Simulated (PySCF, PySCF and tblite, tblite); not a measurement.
# C7H13Cl: a path driven as ring inversion, and NMR exchange, part 2 of 4

PySCF and tblite. Atoms count from 0. The steps go on from the part before.

## 12. Shieldings, start: PBE0/pcSseg-1

The job: settings as JSON, then the geometry in Å.

```
{"job": {"kind": "nmr", "xc": "PBE0", "basis": "pcSseg-1", "pop": false}, "charge": 0, "multiplicity": 1}
C     -2.306138     0.316444     0.762387
C     -0.786055     0.217898     0.671960
C     -0.335550    -1.207818     0.351353
C      1.186762    -1.300087     0.308609
C      1.745238    -0.340535    -0.737038
C      1.306618     1.090292    -0.437649
C     -0.210566     1.198551    -0.349995
Cl    -0.912821     0.903162    -1.973569
H     -2.762800     0.030543    -0.181716
H     -2.678831    -0.346148     1.539825
H     -2.611547     1.333516     0.999547
H     -0.361530     0.506523     1.642014
H     -0.746220    -1.502733    -0.615857
H     -0.730564    -1.889882     1.106603
H      1.595572    -1.048394     1.290740
H      1.488587    -2.322035     0.072228
H      1.379618    -0.628107    -1.724242
H      2.835401    -0.391868    -0.752934
H      1.722619     1.409329     0.521844
H      1.679886     1.766835    -1.208975
H     -0.506599     2.221456    -0.098186
```

What it wrote:

```text
coarse grid: 17288 points
cycle   1  E = -734.1495943436  dE =  8.656e-01  |g| = 4.343e-01  |ddm| = 3.966e+00
cycle   2  E = -734.1436559009  dE =  5.938e-03  |g| = 4.816e-01  |ddm| = 8.588e-01
cycle   3  E = -734.2020807518  dE = -5.842e-02  |g| = 4.182e-02  |ddm| = 4.488e-01
cycle   4  E = -734.2024149498  dE = -3.342e-04  |g| = 1.777e-02  |ddm| = 6.407e-02
cycle   5  E = -734.2024834142  dE = -6.846e-05  |g| = 4.659e-03  |ddm| = 2.063e-02
cycle   6  E = -734.2024883115  dE = -4.897e-06  |g| = 9.927e-04  |ddm| = 4.443e-03
final grid: 160040 points
cycle   7  E = -734.2525628877  dE = -7.667e-05  |g| = 9.539e-03  |ddm| = 4.311e-02
cycle   8  E = -734.2525538587  dE =  9.029e-06  |g| = 1.116e-02  |ddm| = 1.834e-02
cycle   9  E = -734.2525851240  dE = -3.127e-05  |g| = 1.326e-03  |ddm| = 1.083e-02
cycle  10  E = -734.2525854782  dE = -3.541e-07  |g| = 3.477e-04  |ddm| = 1.810e-03
cycle  11  E = -734.2525855064  dE = -2.829e-08  |g| = 7.316e-05  |ddm| = 3.479e-04
cycle  12  E = -734.2525855076  dE = -1.177e-09  |g| = 2.358e-05  |ddm| = 9.311e-05
cycle  13  E = -734.2525855078  dE = -1.285e-10  |g| = 3.687e-06  |ddm| = 2.504e-05
converged SCF energy = -734.2525855078

GIAO shielding tensors (ppm)
atom      isotropic    diamagn.    paramagn.     s11        s22        s33       span
  0 C      164.139     244.745     -80.606    145.039    158.782    188.598     43.559
  1 C      145.659     246.430    -100.771    138.170    140.353    158.454     20.284
  2 C      156.173     246.739     -90.566    147.010    150.221    171.288     24.279
  3 C      156.728     246.189     -89.460    154.456    157.147    158.582      4.126
  4 C      163.840     246.292     -82.452    156.697    162.497    172.326     15.629
  5 C      148.022     246.450     -98.428    136.482    146.205    161.379     24.897
  6 C      117.119     247.616    -130.497     83.334    118.839    149.185     65.851
  7 Cl     858.141    1148.189    -290.048    717.703    812.872   1043.849    326.146
  8 H       30.248      29.381       0.868     25.384     30.964     34.397      9.013
  9 H       30.813      28.800       2.013     25.986     28.362     38.091     12.105
 10 H       30.830      28.998       1.832     26.328     27.751     38.411     12.083
 11 H       30.244      32.631      -2.387     25.880     29.412     35.440      9.561
 12 H       30.022      30.811      -0.789     27.137     29.799     33.130      5.993
 13 H       30.449      31.014      -0.565     24.711     29.625     37.012     12.301
 14 H       30.567      30.488       0.078     26.473     28.440     36.787     10.314
 15 H       29.952      29.099       0.853     24.844     27.596     37.415     12.572
 16 H       29.678      29.761      -0.083     25.337     29.642     34.054      8.717
 17 H       30.293      28.802       1.492     24.926     27.740     38.215     13.289
 18 H       30.090      30.640      -0.550     26.328     27.377     36.564     10.236
 19 H       29.609      29.815      -0.205     24.866     27.782     36.180     11.314
 20 H       27.590      31.767      -4.177     23.693     25.693     33.384      9.691
```

Wall time 39 s (1 thread of Arm Neoverse V1, shared host); peak memory 0.97 GiB.

Key values: HOMO -8.09 eV, LUMO 1.13 eV; dipole 2.04 D.

## 13. Shieldings, saddle of leg 3: PBE0/pcSseg-1

The job: settings as JSON, then the geometry in Å.

```
{"job": {"kind": "nmr", "xc": "PBE0", "basis": "pcSseg-1", "pop": false}, "charge": 0, "multiplicity": 1}
C     -1.856789    -0.096016    -0.439477
C     -0.946270     0.237940     0.737862
C     -0.103612    -0.955794     1.188263
C      1.002051    -1.359855     0.196257
C      1.375872    -0.356954    -0.918619
C      0.858934     1.093570    -0.805513
C      0.038305     1.362329     0.444132
Cl    -0.826600     2.921380     0.241872
H     -1.300049    -0.540265    -1.258157
H     -2.619801    -0.803368    -0.122366
H     -2.351974     0.803694    -0.797014
H     -1.578282     0.546842     1.578260
H     -0.760164    -1.808667     1.366567
H      0.353091    -0.696780     2.146387
H      1.898774    -1.583213     0.776247
H      0.711305    -2.292487    -0.289373
H      1.022176    -0.759311    -1.869131
H      2.464058    -0.329518    -0.988002
H      1.697890     1.791113    -0.829630
H      0.234680     1.317682    -1.671723
H      0.686405     1.507676     1.313156
```

What it wrote:

```text
coarse grid: 17288 points
cycle   1  E = -734.1340663453  dE =  8.319e-01  |g| = 4.189e-01  |ddm| = 3.998e+00
cycle   2  E = -734.1298343559  dE =  4.232e-03  |g| = 4.606e-01  |ddm| = 8.095e-01
cycle   3  E = -734.1823238266  dE = -5.249e-02  |g| = 4.762e-02  |ddm| = 4.239e-01
cycle   4  E = -734.1827956313  dE = -4.718e-04  |g| = 1.776e-02  |ddm| = 8.302e-02
cycle   5  E = -734.1828598457  dE = -6.421e-05  |g| = 4.983e-03  |ddm| = 2.452e-02
cycle   6  E = -734.1828646899  dE = -4.844e-06  |g| = 1.845e-03  |ddm| = 6.341e-03
final grid: 160040 points
cycle   7  E = -734.2338850108  dE = -9.797e-05  |g| = 9.132e-03  |ddm| = 4.978e-02
cycle   8  E = -734.2338779879  dE =  7.023e-06  |g| = 1.045e-02  |ddm| = 1.713e-02
cycle   9  E = -734.2339051247  dE = -2.714e-05  |g| = 1.289e-03  |ddm| = 1.021e-02
cycle  10  E = -734.2339054601  dE = -3.354e-07  |g| = 3.448e-04  |ddm| = 2.014e-03
cycle  11  E = -734.2339054859  dE = -2.589e-08  |g| = 1.067e-04  |ddm| = 4.195e-04
cycle  12  E = -734.2339054886  dE = -2.667e-09  |g| = 2.468e-05  |ddm| = 1.313e-04
cycle  13  E = -734.2339054888  dE = -1.455e-10  |g| = 3.845e-06  |ddm| = 3.149e-05
converged SCF energy = -734.2339054888

GIAO shielding tensors (ppm)
atom      isotropic    diamagn.    paramagn.     s11        s22        s33       span
  0 C      173.377     247.129     -73.752    163.632    169.117    187.382     23.750
  1 C      147.957     246.361     -98.404    139.238    148.734    155.899     16.661
  2 C      155.373     245.850     -90.476    143.806    151.720    170.594     26.788
  3 C      172.594     243.930     -71.335    157.613    178.579    181.592     23.978
  4 C      168.829     243.930     -75.102    148.277    176.681    181.527     33.250
  5 C      156.776     245.628     -88.851    132.015    157.931    180.382     48.367
  6 C      119.249     244.306    -125.057     86.461    115.196    156.089     69.628
  7 Cl     773.763    1146.759    -372.996    550.964    705.353   1064.972    514.008
  8 H       30.931      30.826       0.105     26.296     31.067     35.430      9.134
  9 H       30.882      29.578       1.304     26.486     27.549     38.610     12.124
 10 H       30.034      29.457       0.577     24.117     30.253     35.732     11.615
 11 H       29.859      31.629      -1.770     26.200     27.821     35.557      9.358
 12 H       30.007      30.527      -0.521     25.294     28.122     36.604     11.310
 13 H       29.969      30.882      -0.912     24.744     28.724     36.439     11.695
 14 H       30.168      29.295       0.873     24.260     28.666     37.577     13.318
 15 H       30.097      29.425       0.671     24.828     28.380     37.082     12.254
 16 H       29.827      29.661       0.166     24.923     28.503     36.055     11.132
 17 H       29.938      29.054       0.883     23.532     28.766     37.515     13.984
 18 H       29.580      29.531       0.049     23.748     29.459     35.534     11.786
 19 H       29.941      30.151      -0.210     26.104     30.162     33.558      7.453
 20 H       27.782      30.773      -2.991     22.696     29.064     31.585      8.889
```

Run time: 39 s. Hardware: 1 thread of Arm Neoverse V1, shared host; peak memory 1 GiB.

This run: HOMO -8.07 eV, LUMO 0.68 eV; dipole 2.38 D.

## 14. Shieldings, end: PBE0/pcSseg-1

The job: settings as JSON, then the geometry in Å.

```
{"job": {"kind": "nmr", "xc": "PBE0", "basis": "pcSseg-1", "pop": false}, "charge": 0, "multiplicity": 1}
C     -2.018378    -0.075774    -0.161279
C     -0.900304     0.266161     0.821034
C     -0.033092    -0.956438     1.154413
C      0.823889    -1.400200    -0.028260
C      1.704854    -0.253978    -0.514704
C      0.854595     0.961481    -0.880436
C      0.025671     1.378110     0.324188
Cl    -0.915152     2.852321    -0.072118
H     -1.628871    -0.453465    -1.101599
H     -2.664779    -0.836185     0.270872
H     -2.618021     0.806610    -0.368799
H     -1.372547     0.613650     1.747566
H     -0.679183    -1.776545     1.472593
H      0.623486    -0.706228     1.991592
H      1.449114    -2.242514     0.274711
H      0.185426    -1.742335    -0.843730
H      2.284967    -0.569204    -1.383685
H      2.407567     0.023168     0.274927
H      1.496045     1.790264    -1.186122
H      0.197678     0.723011    -1.717516
H      0.692235     1.678617     1.138897
```

What it wrote:

```text
coarse grid: 17288 points
cycle   1  E = -734.1490167877  dE =  8.566e-01  |g| = 4.281e-01  |ddm| = 3.978e+00
cycle   2  E = -734.1434175680  dE =  5.599e-03  |g| = 4.756e-01  |ddm| = 8.259e-01
cycle   3  E = -734.1994654997  dE = -5.605e-02  |g| = 4.631e-02  |ddm| = 4.278e-01
cycle   4  E = -734.1999077837  dE = -4.423e-04  |g| = 1.836e-02  |ddm| = 8.158e-02
cycle   5  E = -734.1999767709  dE = -6.899e-05  |g| = 5.117e-03  |ddm| = 2.451e-02
cycle   6  E = -734.1999819574  dE = -5.186e-06  |g| = 1.904e-03  |ddm| = 6.417e-03
final grid: 160040 points
cycle   7  E = -734.2504840733  dE = -8.232e-05  |g| = 9.008e-03  |ddm| = 4.276e-02
cycle   8  E = -734.2504769719  dE =  7.101e-06  |g| = 1.035e-02  |ddm| = 1.634e-02
cycle   9  E = -734.2505035748  dE = -2.660e-05  |g| = 1.198e-03  |ddm| = 9.741e-03
cycle  10  E = -734.2505038570  dE = -2.822e-07  |g| = 3.487e-04  |ddm| = 1.824e-03
cycle  11  E = -734.2505038845  dE = -2.748e-08  |g| = 8.931e-05  |ddm| = 4.041e-04
cycle  12  E = -734.2505038863  dE = -1.845e-09  |g| = 2.335e-05  |ddm| = 1.101e-04
cycle  13  E = -734.2505038865  dE = -1.314e-10  |g| = 3.716e-06  |ddm| = 2.704e-05
converged SCF energy = -734.2505038865

GIAO shielding tensors (ppm)
atom      isotropic    diamagn.    paramagn.     s11        s22        s33       span
  0 C      173.808     246.637     -72.828    159.469    174.528    187.428     27.959
  1 C      147.892     246.016     -98.124    141.356    144.824    157.495     16.139
  2 C      151.208     246.830     -95.623    144.766    149.968    158.889     14.123
  3 C      164.706     246.607     -81.901    157.382    163.774    172.962     15.581
  4 C      156.186     246.968     -90.781    151.960    155.377    161.223      9.263
  5 C      152.290     246.553     -94.263    137.310    146.376    173.185     35.876
  6 C      118.149     244.940    -126.792     87.420    115.990    151.035     63.615
  7 Cl     784.324    1146.871    -362.547    570.917    723.242   1058.813    487.897
  8 H       30.595      30.262       0.333     26.421     30.329     35.036      8.615
  9 H       31.103      29.492       1.611     26.515     28.067     38.728     12.213
 10 H       29.932      29.354       0.578     23.513     30.756     35.527     12.015
 11 H       29.678      31.480      -1.803     26.209     27.277     35.547      9.338
 12 H       30.020      30.718      -0.698     25.246     28.080     36.735     11.490
 13 H       30.203      31.177      -0.974     26.081     28.204     36.325     10.244
 14 H       30.386      29.287       1.099     25.170     27.825     38.162     12.993
 15 H       30.275      30.581      -0.305     26.436     29.076     35.314      8.877
 16 H       29.928      29.134       0.794     24.720     27.630     37.435     12.715
 17 H       30.473      30.357       0.116     26.381     28.511     36.528     10.147
 18 H       29.863      29.679       0.184     24.176     29.601     35.811     11.635
 19 H       29.975      30.241      -0.266     27.473     29.177     33.275      5.803
 20 H       27.801      30.994      -3.193     22.662     29.351     31.390      8.728
```

It took 40 s on 1 thread of Arm Neoverse V1, shared host; peak memory 0.97 GiB.

In short: HOMO -8.11 eV, LUMO 0.89 eV; dipole 2.36 D.

## 15. Single-point energy, saddle of leg 1: PBE0/pcSseg-1

The job: settings as JSON, then the geometry in Å.

```
{"job": {"kind": "sp", "xc": "PBE0", "basis": "pcSseg-1", "pop": false}, "charge": 0, "multiplicity": 1}
C     -2.233049     0.426384     0.891994
C     -0.752916     0.219686     0.586193
C     -0.451865    -1.187003     0.078473
C      1.042825    -1.451486     0.197909
C      1.925857    -0.320954    -0.367184
C      1.238741     0.985037    -0.831400
C     -0.229035     1.213971    -0.441942
Cl    -1.248316     1.134363    -1.926558
H     -2.839276     0.209139     0.016645
H     -2.541790    -0.235278     1.697864
H     -2.422039     1.453698     1.197093
H     -0.182184     0.391184     1.507417
H     -0.777640    -1.271734    -0.959100
H     -0.998345    -1.928044     0.664033
H      1.276472    -1.584559     1.256946
H      1.285757    -2.389597    -0.303219
H      2.488885    -0.709152    -1.216505
H      2.661508    -0.060223     0.395311
H      1.819969     1.823456    -0.442122
H      1.305441     1.043931    -1.918250
H     -0.369002     2.237180    -0.083599
```

What it wrote:

```text
coarse grid: 17288 points
cycle   1  E = -734.1319909702  dE =  8.379e-01  |g| = 4.288e-01  |ddm| = 3.972e+00
cycle   2  E = -734.1274213680  dE =  4.570e-03  |g| = 4.713e-01  |ddm| = 8.478e-01
cycle   3  E = -734.1831278392  dE = -5.571e-02  |g| = 4.248e-02  |ddm| = 4.402e-01
cycle   4  E = -734.1834774748  dE = -3.496e-04  |g| = 1.834e-02  |ddm| = 6.253e-02
cycle   5  E = -734.1835516599  dE = -7.419e-05  |g| = 4.723e-03  |ddm| = 2.050e-02
cycle   6  E = -734.1835566212  dE = -4.961e-06  |g| = 1.312e-03  |ddm| = 5.768e-03
final grid: 160040 points
cycle   7  E = -734.2327211308  dE = -5.699e-05  |g| = 1.029e-02  |ddm| = 3.829e-02
cycle   8  E = -734.2327035927  dE =  1.754e-05  |g| = 1.317e-02  |ddm| = 2.196e-02
cycle   9  E = -734.2327477250  dE = -4.413e-05  |g| = 1.357e-03  |ddm| = 1.360e-02
cycle  10  E = -734.2327481009  dE = -3.759e-07  |g| = 3.241e-04  |ddm| = 1.696e-03
cycle  11  E = -734.2327481258  dE = -2.489e-08  |g| = 6.290e-05  |ddm| = 3.122e-04
cycle  12  E = -734.2327481266  dE = -8.229e-10  |g| = 2.317e-05  |ddm| = 8.097e-05
converged SCF energy = -734.2327481266
```

Run time: 19 s. Hardware: 1 thread of Arm Neoverse V1, shared host; peak memory 0.79 GiB.

Key values: HOMO -8.03 eV, LUMO 0.93 eV; dipole 2.16 D.

**Single-point energy, minimum 1: PBE0/pcSseg-1**

The job: settings as JSON, then the geometry in Å.

```
{"job": {"kind": "sp", "xc": "PBE0", "basis": "pcSseg-1", "pop": false}, "charge": 0, "multiplicity": 1}
C     -2.257125     0.310720     0.149457
C     -0.866307     0.234939     0.776420
C     -0.288080    -1.178061     0.569812
C      1.235990    -1.174586     0.582231
C      1.775413    -0.400642    -0.626913
C      0.828537     0.739305    -1.029549
C      0.120716     1.268305     0.207773
Cl    -0.688259     2.820537    -0.172613
H     -2.196412     0.240265    -0.934233
H     -2.865793    -0.513021     0.515881
H     -2.751875     1.243253     0.405386
H     -0.967586     0.426388     1.850121
H     -0.628535    -1.573300    -0.389055
H     -0.670162    -1.837474     1.350476
H      1.585238    -0.718444     1.510505
H      1.611058    -2.199006     0.561821
H      1.895891    -1.075168    -1.475803
H      2.760257     0.003130    -0.386954
H      1.390678     1.540332    -1.511189
H      0.083018     0.385836    -1.742962
H      0.865331     1.529483     0.964417
```

What it wrote:

```text
coarse grid: 17288 points
cycle   1  E = -734.1388327463  dE =  8.489e-01  |g| = 4.240e-01  |ddm| = 4.019e+00
cycle   2  E = -734.1354152273  dE =  3.418e-03  |g| = 4.620e-01  |ddm| = 8.165e-01
cycle   3  E = -734.1885107207  dE = -5.310e-02  |g| = 4.346e-02  |ddm| = 4.139e-01
cycle   4  E = -734.1888932471  dE = -3.825e-04  |g| = 1.855e-02  |ddm| = 7.609e-02
cycle   5  E = -734.1889661727  dE = -7.293e-05  |g| = 4.583e-03  |ddm| = 2.364e-02
cycle   6  E = -734.1889703622  dE = -4.189e-06  |g| = 1.645e-03  |ddm| = 5.206e-03
final grid: 160040 points
cycle   7  E = -734.2398015686  dE = -8.711e-05  |g| = 9.368e-03  |ddm| = 4.560e-02
cycle   8  E = -734.2397939193  dE =  7.649e-06  |g| = 1.076e-02  |ddm| = 1.731e-02
cycle   9  E = -734.2398228972  dE = -2.898e-05  |g| = 1.324e-03  |ddm| = 1.046e-02
cycle  10  E = -734.2398232523  dE = -3.551e-07  |g| = 3.727e-04  |ddm| = 2.013e-03
cycle  11  E = -734.2398232842  dE = -3.190e-08  |g| = 8.811e-05  |ddm| = 4.107e-04
cycle  12  E = -734.2398232859  dE = -1.751e-09  |g| = 2.425e-05  |ddm| = 1.082e-04
cycle  13  E = -734.2398232861  dE = -1.398e-10  |g| = 4.150e-06  |ddm| = 2.861e-05
converged SCF energy = -734.2398232861
```

Wall time 20 s (1 thread of Arm Neoverse V1, shared host); peak memory 0.75 GiB.

Key values: HOMO -8.04 eV, LUMO 0.86 eV; dipole 2.33 D.

## 16. Single-point energy, saddle of leg 2: PBE0/pcSseg-1

The job: settings as JSON, then the geometry in Å.

```
{"job": {"kind": "sp", "xc": "PBE0", "basis": "pcSseg-1", "pop": false}, "charge": 0, "multiplicity": 1}
C     -2.128007     0.180550    -0.180370
C     -0.904648     0.215768     0.734450
C     -0.229387    -1.175266     0.779498
C      1.269278    -1.125765     0.496996
C      1.535469    -0.467341    -0.855142
C      0.849390     0.907805    -0.975367
C      0.123006     1.269606     0.311524
Cl    -0.656631     2.871477     0.115239
H     -1.848710    -0.095000    -1.194306
H     -2.839673    -0.553147     0.191240
H     -2.618542     1.149873    -0.206997
H     -1.249357     0.485876     1.738317
H     -0.693218    -1.816642     0.027757
H     -0.400725    -1.638202     1.752288
H      1.787544    -0.584693     1.290066
H      1.666286    -2.142919     0.485779
H      1.165497    -1.127908    -1.641184
H      2.611787    -0.362842    -0.998433
H      1.584541     1.684001    -1.193519
H      0.131929     0.904815    -1.796276
H      0.844171     1.419954     1.118440
```

What it wrote:

```text
coarse grid: 17288 points
cycle   1  E = -734.1394425171  dE =  8.444e-01  |g| = 4.227e-01  |ddm| = 4.029e+00
cycle   2  E = -734.1357109068  dE =  3.732e-03  |g| = 4.617e-01  |ddm| = 8.159e-01
cycle   3  E = -734.1886883793  dE = -5.298e-02  |g| = 4.469e-02  |ddm| = 4.166e-01
cycle   4  E = -734.1890947681  dE = -4.064e-04  |g| = 1.848e-02  |ddm| = 7.830e-02
cycle   5  E = -734.1891661104  dE = -7.134e-05  |g| = 4.825e-03  |ddm| = 2.428e-02
cycle   6  E = -734.1891707363  dE = -4.626e-06  |g| = 1.760e-03  |ddm| = 5.707e-03
final grid: 160040 points
cycle   7  E = -734.2387997961  dE = -7.204e-05  |g| = 8.928e-03  |ddm| = 4.395e-02
cycle   8  E = -734.2387920352  dE =  7.761e-06  |g| = 1.041e-02  |ddm| = 1.675e-02
cycle   9  E = -734.2388190513  dE = -2.702e-05  |g| = 1.226e-03  |ddm| = 1.013e-02
cycle  10  E = -734.2388193524  dE = -3.011e-07  |g| = 3.429e-04  |ddm| = 1.886e-03
cycle  11  E = -734.2388193795  dE = -2.713e-08  |g| = 7.857e-05  |ddm| = 3.786e-04
cycle  12  E = -734.2388193809  dE = -1.389e-09  |g| = 2.232e-05  |ddm| = 9.980e-05
cycle  13  E = -734.2388193810  dE = -1.144e-10  |g| = 3.712e-06  |ddm| = 2.617e-05
converged SCF energy = -734.2388193810
```

It took 21 s on 1 thread of Arm Neoverse V1, shared host; peak memory 0.76 GiB.

Key values: HOMO -8.09 eV, LUMO 0.79 eV; dipole 2.35 D.

Single-point energy, minimum 2: PBE0/pcSseg-1:

The job: settings as JSON, then the geometry in Å.

```
{"job": {"kind": "sp", "xc": "PBE0", "basis": "pcSseg-1", "pop": false}, "charge": 0, "multiplicity": 1}
C     -1.975526     0.055918    -0.315610
C     -0.923801     0.201692     0.783229
C     -0.172786    -1.124732     1.039341
C      1.249451    -1.130440     0.471735
C      1.286277    -0.467998    -0.900684
C      0.889693     1.014492    -0.807679
C      0.099313     1.291215     0.467458
Cl    -0.706839     2.886380     0.328540
H     -1.538435    -0.309957    -1.239784
H     -2.744128    -0.645215     0.001918
H     -2.449615     1.014495    -0.511576
H     -1.448076     0.496197     1.698729
H     -0.740923    -1.936870     0.583360
H     -0.124962    -1.323535     2.111246
H      1.929168    -0.605177     1.145270
H      1.600503    -2.161146     0.394906
H      0.601864    -1.001604    -1.562122
H      2.285601    -0.554367    -1.329385
H      1.779216     1.646881    -0.808492
H      0.290067     1.296413    -1.673567
H      0.775438     1.400351     1.319217
```

What it wrote:

```text
coarse grid: 17288 points
cycle   1  E = -734.1390706739  dE =  8.463e-01  |g| = 4.240e-01  |ddm| = 4.018e+00
cycle   2  E = -734.1344063158  dE =  4.664e-03  |g| = 4.672e-01  |ddm| = 8.201e-01
cycle   3  E = -734.1885236143  dE = -5.412e-02  |g| = 4.609e-02  |ddm| = 4.259e-01
cycle   4  E = -734.1889559310  dE = -4.323e-04  |g| = 1.864e-02  |ddm| = 8.110e-02
cycle   5  E = -734.1890271865  dE = -7.126e-05  |g| = 5.215e-03  |ddm| = 2.509e-02
cycle   6  E = -734.1890326367  dE = -5.450e-06  |g| = 1.900e-03  |ddm| = 6.421e-03
final grid: 160040 points
cycle   7  E = -734.2399463929  dE = -8.827e-05  |g| = 9.162e-03  |ddm| = 4.880e-02
cycle   8  E = -734.2399393812  dE =  7.012e-06  |g| = 1.048e-02  |ddm| = 1.659e-02
cycle   9  E = -734.2399665959  dE = -2.721e-05  |g| = 1.283e-03  |ddm| = 9.970e-03
cycle  10  E = -734.2399669268  dE = -3.309e-07  |g| = 3.610e-04  |ddm| = 1.986e-03
cycle  11  E = -734.2399669561  dE = -2.933e-08  |g| = 9.496e-05  |ddm| = 4.189e-04
cycle  12  E = -734.2399669582  dE = -2.083e-09  |g| = 2.412e-05  |ddm| = 1.194e-04
cycle  13  E = -734.2399669583  dE = -1.373e-10  |g| = 4.151e-06  |ddm| = 2.990e-05
converged SCF energy = -734.2399669583
```

Run time: 20 s. Hardware: 1 thread of Arm Neoverse V1, shared host; peak memory 0.76 GiB.

In short: HOMO -8.09 eV, LUMO 0.80 eV; dipole 2.35 D.

(Continued in part 3 of 4.)
